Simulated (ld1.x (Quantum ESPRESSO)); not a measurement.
# Phosphorus: generating and testing an RRKJ potential

Task: generate the file, and judge it by its errors in other configurations, its logarithmic derivatives, its ghosts and its cutoff.

Method: ld1.x (Quantum ESPRESSO) 7.5, PBE, scalar-relativistic.

## (1) The atom and the settings

The settings as typed:

```
element                 : phosphorus (P, Z = 15)
type                    : norm-conserving RRKJ (Kleinman–Bylander form)
frozen core             : [Ne]
valence charge          : 5
reference configuration : 3s2 3p3
partial waves           : 3p (bound): rc 1.90 bohr; 3s (bound): rc 1.10 bohr
local potential         : the s channel
core correction         : not asked for
```

## (2) Generating the potential

The input, P.in:

```
 &input
   title='P', zed=15., rel=1, dft='PBE', iswitch=3,
   config='[Ne] 3s2 3p3',
   nld=2, rlderiv=2.05, eminld=-3.0, emaxld=5.0, deld=0.02
 /
 &inputp
   pseudotype=2, tm=.false., lloc=0,
   nlcc=.false.,
   file_pseudopw='P.UPF', file_wfcaegen='ae.wfc', file_wfcncgen='nc.wfc', file_beta='beta', file_chi='chi'
 /
2
3P  2  1   3.00   0.00  1.90  1.90  0.0
3S  1  0   2.00   0.00  1.10  1.10  0.0
 &test
   configts(1)='3s2 3p3'
 /
```

Started as:

```console
$ ld1.x < P.in > P.out
```

The output, P.out (without the banner and most projector matrices):

```text
     Program LD1 v.7.5
     --------------------------- All-electron run ----------------------------

     P
     scalar relativistic calculation

     atomic number is 15.00
     dft =PBE   lsd =0 sic =0 latt =0  beta=0.20 tr2=1.0E-14
     Exchange-correlation= PBE
                           (   1   4   3   4   0   0   0)
     mesh =1147 r(mesh) = 101.18493 a.u. xmin = -7.00 dx = 0.01250
     1 Ry =  13.60569312 eV, c = 137.03599908

     n l     nl                  e(Ry)          e(Ha)          e(eV)
     1 0     1S 1( 2.00)      -153.1838       -76.5919     -2084.1715
     2 0     2S 1( 2.00)       -12.7881        -6.3941      -173.9915
     2 1     2P 1( 6.00)        -9.1501        -4.5751      -124.4937
     3 0     3S 1( 2.00)        -1.0267        -0.5134       -13.9693
     3 1     3P 1( 3.00)        -0.4047        -0.2024        -5.5068

     final scf error:  5.1E-15 reached in  24 iterations

     Etot =    -683.805637 Ry,    -341.902819 Ha,   -9303.649656 eV

     Ekin =     685.944791 Ry,     342.972395 Ha,    9332.754320 eV
     Encl =   -1630.856241 Ry,    -815.428120 Ha,  -22188.929539 eV
     Eh   =     307.091979 Ry,     153.545990 Ha,    4178.199232 eV
     Exc  =     -45.986166 Ry,     -22.993083 Ha,    -625.673668 eV

     normalization and overlap integrals

     s(1S/1S) =  1.000000  <r> =   0.1036  <r2> =    0.0144  r(max) =   0.0675
     s(2S/2S) =  1.000000  <r> =   0.5197  <r2> =    0.3221  r(max) =   0.4187
     s(2P/2P) =  1.000000  <r> =   0.4853  <r2> =    0.2957  r(max) =   0.3559
     s(3S/3S) =  1.000000  <r> =   1.8959  <r2> =    4.1855  r(max) =   1.5753
     s(3P/3P) =  1.000000  <r> =   2.3728  <r2> =    6.7870  r(max) =   1.8302

     ------------------------ End of All-electron run ------------------------

     --------------------- Generating NC pseudopotential ---------------------

      Generating local pot.: lloc=0, matching radius rcloc =   1.1000

      Wfc   3P  rcut= 1.900  Estimated cut-off energy=       48.19 Ry
      This function has    0 nodes for 0 < r <    1.900

     ------------------- End of pseudopotential generation -------------------

     [... the all-electron block is printed once more ...]


     Computing logarithmic derivative in   2.06106
     Computing logarithmic derivative in   2.06106
     Computing the partial wave expansion
       no projector for channel:   0
     R is outside the sphere for l=    1 j= 0.00

     ---------------------- Testing the pseudopotential ----------------------

     P
     scalar relativistic calculation

     atomic number is 15.00   valence charge is  5.00
     dft =PBE   lsd =0 sic =0 latt =0  beta=0.20 tr2=1.0E-14
     mesh =1147 r(mesh) = 101.18493 xmin = -7.00 dx = 0.01250

     n l     nl             e AE (Ry)        e PS (Ry)    De AE-PS (Ry)
     1 0     3S   1( 2.00)       -1.02672       -1.02671       -0.00001
     2 1     3P   1( 3.00)       -0.40475       -0.40475        0.00000

     eps = 8.0E-15  iter = 22

     Etot =    -683.805637 Ry,    -341.902819 Ha,   -9303.649656 eV
     Etotps =   -12.803068 Ry,      -6.401534 Ha,    -174.194612 eV

     Ekin =       4.761036 Ry,       2.380518 Ha,      64.777194 eV
     Encl =     -24.521427 Ry,     -12.260714 Ha,    -333.631011 eV
     Ehrt =      10.399023 Ry,       5.199512 Ha,     141.485922 eV
     Ecxc =      -2.962205 Ry,      -1.481103 Ha,     -40.302858 eV
     Epseu=      -0.479495 Ry,      -0.239747 Ha,      -6.523859 eV

     ---------------------- End of pseudopotential test ----------------------
```

It took 1 s on 1 thread of Neoverse-V1, shared host. This counts the later configuration tests of the new file too.

Partial waves on a coarse radial grid (AE all-electron, PS pseudo):

```csv
r (bohr),3p AE,3p PS
0.095,-0.1222,0.0035
0.190,-0.2532,0.0140
0.285,-0.2968,0.0323
0.380,-0.2649,0.0589
0.475,-0.1857,0.0944
0.570,-0.0825,0.1387
0.665,0.0289,0.1912
0.760,0.1386,0.2504
0.855,0.2408,0.3139
0.950,0.3325,0.3788
1.045,0.4125,0.4420
1.140,0.4809,0.5005
1.235,0.5379,0.5518
1.330,0.5841,0.5944
1.425,0.6201,0.6276
1.520,0.6466,0.6516
1.615,0.6648,0.6675
1.710,0.6756,0.6767
1.805,0.6802,0.6803
1.900,0.6793,0.6793
1.995,0.6739,0.6739
2.090,0.6647,0.6647
2.185,0.6524,0.6524
2.280,0.6376,0.6376
2.375,0.6209,0.6209
2.470,0.6028,0.6028
```

## (3) Transferability test

The input, P.test.in:

```
 &input
   title='P', zed=15., rel=1, dft='PBE', iswitch=2,
   config='[Ne] 3s2 3p3'
 /
 &test
   file_pseudo='P.UPF', nconf=8,
   configts(1)='3s2 3p3',
   configts(2)='3s2 3p2',
   configts(3)='3s2 3p1',
   configts(4)='3s2 3p0',
   configts(5)='3s2 3p3.3',
   configts(6)='3s1 3p0',
   configts(7)='3s1 3p4',
   configts(8)='3s0 3p5'
 /
```

Started as:

```console
$ ld1.x < P.test.in > P.test.out
```

P.test.out, the pseudopotential blocks:

```text
     ---------------------- Testing the pseudopotential ----------------------

     P
     scalar relativistic calculation

     atomic number is 15.00   valence charge is  5.00
     dft =PBE   lsd =0 sic =0 latt =0  beta=0.20 tr2=1.0E-14
     mesh =1147 r(mesh) = 101.18493 xmin = -7.00 dx = 0.01250

     n l     nl             e AE (Ry)        e PS (Ry)    De AE-PS (Ry)
     1 0     3S   1( 2.00)       -1.02672       -1.02671       -0.00001
     2 1     3P   1( 3.00)       -0.40475       -0.40475        0.00000

     eps = 7.0E-15  iter = 20

     Etot =    -683.805637 Ry,    -341.902819 Ha,   -9303.649656 eV
     Etotps =   -12.803068 Ry,      -6.401534 Ha,    -174.194616 eV

     Ekin =       4.761036 Ry,       2.380518 Ha,      64.777192 eV
     Encl =     -24.521427 Ry,     -12.260714 Ha,    -333.631014 eV
     Ehrt =      10.399024 Ry,       5.199512 Ha,     141.485924 eV
     Ecxc =      -2.962205 Ry,      -1.481103 Ha,     -40.302859 eV
     Epseu=      -0.479495 Ry,      -0.239747 Ha,      -6.523859 eV

     ---------------------- End of pseudopotential test ----------------------

     ---------------------- Testing the pseudopotential ----------------------

     P
     [...]
     n l     nl             e AE (Ry)        e PS (Ry)    De AE-PS (Ry)
     1 0     3S   1( 2.00)       -1.71157       -1.71097       -0.00060
     2 1     3P   1( 2.00)       -1.04479       -1.04372       -0.00108

     eps = 6.0E-15  iter = 19

     Etot =    -683.090526 Ry,    -341.545263 Ha,   -9293.920070 eV
     Etotps =   -12.088319 Ry,      -6.044159 Ha,    -164.469954 eV
     dEtot_ae =       0.715111 Ry
     dEtot_ps =       0.714749 Ry,   Delta E=       0.000362 Ry

     [...]
     ---------------------- End of pseudopotential test ----------------------

     ---------------------- Testing the pseudopotential ----------------------

     P
     [...]
     n l     nl             e AE (Ry)        e PS (Ry)    De AE-PS (Ry)
     1 0     3S   1( 2.00)       -2.49572       -2.49303       -0.00270
     2 1     3P   1( 1.00)       -1.78418       -1.77947       -0.00471

     eps = 8.7E-15  iter = 16

     Etot =    -681.683247 Ry,    -340.841624 Ha,   -9274.773072 eV
     Etotps =   -10.683556 Ry,      -5.341778 Ha,    -145.357183 eV
     dEtot_ae =       2.122390 Ry
     dEtot_ps =       2.119512 Ry,   Delta E=       0.002878 Ry

     [...]
     ---------------------- End of pseudopotential test ----------------------

     ---------------------- Testing the pseudopotential ----------------------

     P
     [...]
     n l     nl             e AE (Ry)        e PS (Ry)    De AE-PS (Ry)
     1 0     3S   1( 2.00)       -3.35247       -3.34401       -0.00846  !
     2 1     3P   1( 0.00)       -2.59815       -2.58393       -0.01421  !

     eps = 7.3E-15  iter = 12

     Etot =    -679.497469 Ry,    -339.748735 Ha,   -9245.034047 eV
     Etotps =    -8.506391 Ry,      -4.253195 Ha,    -115.735343 eV
     dEtot_ae =       4.308168 Ry
     dEtot_ps =       4.296677 Ry,   Delta E=       0.011491 Ry

     [...]
     ---------------------- End of pseudopotential test ----------------------

     ---------------------- Testing the pseudopotential ----------------------

     P
     [...]
     n l     nl             e AE (Ry)        e PS (Ry)    De AE-PS (Ry)
     1 0     3S   1( 2.00)       -0.84720       -0.84721        0.00002
     2 1     3P   1( 3.30)       -0.23793       -0.23801        0.00007

     eps = 7.8E-15  iter = 21

     Etot =    -683.901688 Ry,    -341.950844 Ha,   -9304.956491 eV
     Etotps =   -12.899136 Ry,      -6.449568 Ha,    -175.501686 eV
     dEtot_ae =      -0.096051 Ry
     dEtot_ps =      -0.096068 Ry,   Delta E=       0.000017 Ry

     [...]
     ---------------------- End of pseudopotential test ----------------------

     ---------------------- Testing the pseudopotential ----------------------

     P
     [...]
     n l     nl             e AE (Ry)        e PS (Ry)    De AE-PS (Ry)
     1 0     3S   1( 1.00)       -4.29705       -4.27529       -0.02176  !
     2 1     3P   1( 0.00)       -3.50109       -3.46913       -0.03196  !

     eps = 4.4E-16  iter = 12

     Etot =    -675.675139 Ry,    -337.837569 Ha,   -9193.028591 eV
     Etotps =    -4.696943 Ry,      -2.348471 Ha,     -63.905159 eV
     dEtot_ae =       8.130498 Ry
     dEtot_ps =       8.106126 Ry,   Delta E=       0.024373 Ry

     [...]
     ---------------------- End of pseudopotential test ----------------------

     ---------------------- Testing the pseudopotential ----------------------

     P
     [...]
     n l     nl             e AE (Ry)        e PS (Ry)    De AE-PS (Ry)
     1 0     3S   1( 1.00)       -1.07856       -1.07565       -0.00291
     2 1     3P   1( 4.00)       -0.44625       -0.44642        0.00016

     eps = 5.4E-15  iter = 17

     Etot =    -683.178392 Ry,    -341.589196 Ha,   -9295.115554 eV
     Etotps =   -12.177036 Ry,      -6.088518 Ha,    -165.677016 eV
     dEtot_ae =       0.627245 Ry
     dEtot_ps =       0.626032 Ry,   Delta E=       0.001213 Ry

     [...]
     ---------------------- End of pseudopotential test ----------------------

     ---------------------- Testing the pseudopotential ----------------------

     P
     [...]
     n l     nl             e AE (Ry)        e PS (Ry)    De AE-PS (Ry)
     1 0     3S   1( 0.00)       -1.12597       -1.11640       -0.00957  !
     2 1     3P   1( 5.00)       -0.48451       -0.48420       -0.00031

     eps = 9.8E-15  iter = 16

     Etot =    -682.541430 Ry,    -341.270715 Ha,   -9286.449244 eV
     Etotps =   -11.547565 Ry,      -5.773783 Ha,    -157.112627 eV
     dEtot_ae =       1.264207 Ry
     dEtot_ps =       1.255503 Ry,   Delta E=       0.008704 Ry

     [...]
     ---------------------- End of pseudopotential test ----------------------
```

Energies count from the reference configuration 3s2 3p3; the error is all-electron less pseudo.

```csv
valence configuration,charge,ΔE all-electron (eV),error AE − PS (meV)
3s2 3p2,+1,9.730,+4.9
3s2 3p1,+2,28.877,+39
3s2 3p0,+3,58.616,+156
3s2 3p3.3,-0.3,-1.307,+0.2
3s1 3p0,+4,110.621,+332
3s1 3p4,0,8.534,+17
3s0 3p5,0,17.200,+118
```

## (4) Does it scatter like the atom?

Taken from the files of the generation run. The phase is arctan(r·u′/u) with u = r·R, unwrapped, with energies in Ry. A pole is an energy at which the radial function vanishes at the test radius. The pseudo phase is shifted by a multiple of π to meet the all-electron one at the reference energy. Levels narrower than the energy grid can be missing from the poles. The last column is the largest difference on the grid between −1 and +1 Ry.

| channel | radius (bohr) | reference (Ry) | poles AE | poles PS | window around the reference with phases within 0.05 rad (Ry) | largest difference near zero (rad) |
| --- | --- | --- | --- | --- | --- | --- |
| s | 2.06 | -1.03 | 0.95 | 0.83 | below 2.0 | 0.014 |
| p | 2.06 | -0.40 | 2.01 | 1.91 | below 3.8 | 0.006 |

Phases (rad) along the scan:

```
E (Ry)    s AE    s PS    p AE    p PS
 -3.00   1.127   1.124   1.221   1.219
 -2.52   1.012   1.008   1.170   1.168
 -2.04   0.781   0.776   1.092   1.089
 -1.56   0.221   0.216   0.958   0.955
 -1.08  -0.681  -0.681   0.686   0.684
 -0.60  -1.169  -1.171   0.064   0.064
 -0.12  -1.377  -1.381  -0.754  -0.755
  0.36  -1.487  -1.495  -1.176  -1.180
  0.84  -1.557  -1.571  -1.369  -1.374
  1.32  -1.610  -1.633  -1.476  -1.483
  1.80  -1.653  -1.692  -1.546  -1.557
  2.28  -1.693  -1.762  -1.599  -1.613
  2.76  -1.734  -1.876  -1.644  -1.664
  3.24  -1.780  -2.174  -1.685  -1.715
  3.72  -1.835  -3.593  -1.728  -1.772
  4.20  -1.908  -4.422  -1.777  -1.848
  4.68  -2.018  -4.610  -1.838  -1.964
```

## (5) Cutoff and ghost test in a Bessel basis

This step uses the generator's waves and projectors in a separate script. Basis: spherical Bessel functions vanishing at 20 bohr, q² up to the cutoff; potential fixed at the reference.

All-electron valence levels (Ry): 3p -0.4047, 3s -1.0267. The lowest levels of each channel (Ry) by cutoff; the last column sums, over occupied levels, occupation times the distance from the level at 400 Ry. A positive value at high cutoff is not a bound level.

| cutoff (Ry) | p #1 | s #1 | d #1 | f #1 | Σ f·Δε (mRy) |
| --- | --- | --- | --- | --- | --- |
| 8 | -0.3952 | -0.8624 | 0.0645 | 0.1143 | 357.3 |
| 15 | -0.3978 | -0.9204 | 0.0645 | 0.1143 | 233.4 |
| 30 | -0.4042 | -0.9390 | 0.0644 | 0.1143 | 177.0 |
| 45 | -0.4047 | -0.9948 | 0.0644 | 0.1143 | 63.8 |
| 70 | -0.4048 | -1.0237 | 0.0644 | 0.1143 | 6.0 |
| 100 | -0.4048 | -1.0247 | 0.0644 | 0.1143 | 3.9 |
| 160 | -0.4048 | -1.0260 | 0.0644 | 0.1143 | 1.4 |
| 180 | -0.4048 | -1.0263 | 0.0644 | 0.1143 | 0.9 |
| 230 | -0.4048 | -1.0264 | 0.0644 | 0.1143 | 0.5 |
| 400 | -0.4048 | -1.0267 | 0.0644 | 0.1143 | 0.0 |

The sum stays within 10 mRy from 70 Ry and within 1 mRy from 180 Ry. The sum leaves out empty levels, which can need more. Ghost test: no level below the all-electron spectrum of its channel (p, s, d, f tested).

## (6) Summary of results

| quantity | value |
| --- | --- |
| cutoffs for 10 and 1 mRy, occupied levels | 70 Ry and 180 Ry |
| bound ghosts | none found |
| largest test error (AE − PS) | +332 meV, for 3s1 3p0 |
| largest phase difference near zero energy, channels read | 0.014 rad |

**Reading.** The worst unpolarised test, 3s1 3p0, is off by 332 meV on 110.6 eV; by total energies transferability rates as fair for so large an energy. That test lies far up in energy; among those under 40 eV, nearer to bonding, the largest error is 118 meV. It counts as of middling hardness, with 70 Ry needed at the looser tolerance. The tighter tolerance needs 180 Ry, and converged work needs a cutoff nearer that. The slowest occupied level is 3s: taken alone it needs 120 Ry to come within 1 mRy, against 30 Ry for 3p. No bound ghost shows below the valence levels. Near zero energy the phases of the channels with partial waves agree within 0.014 rad. All of this concerns the isolated atom, not yet a solid.
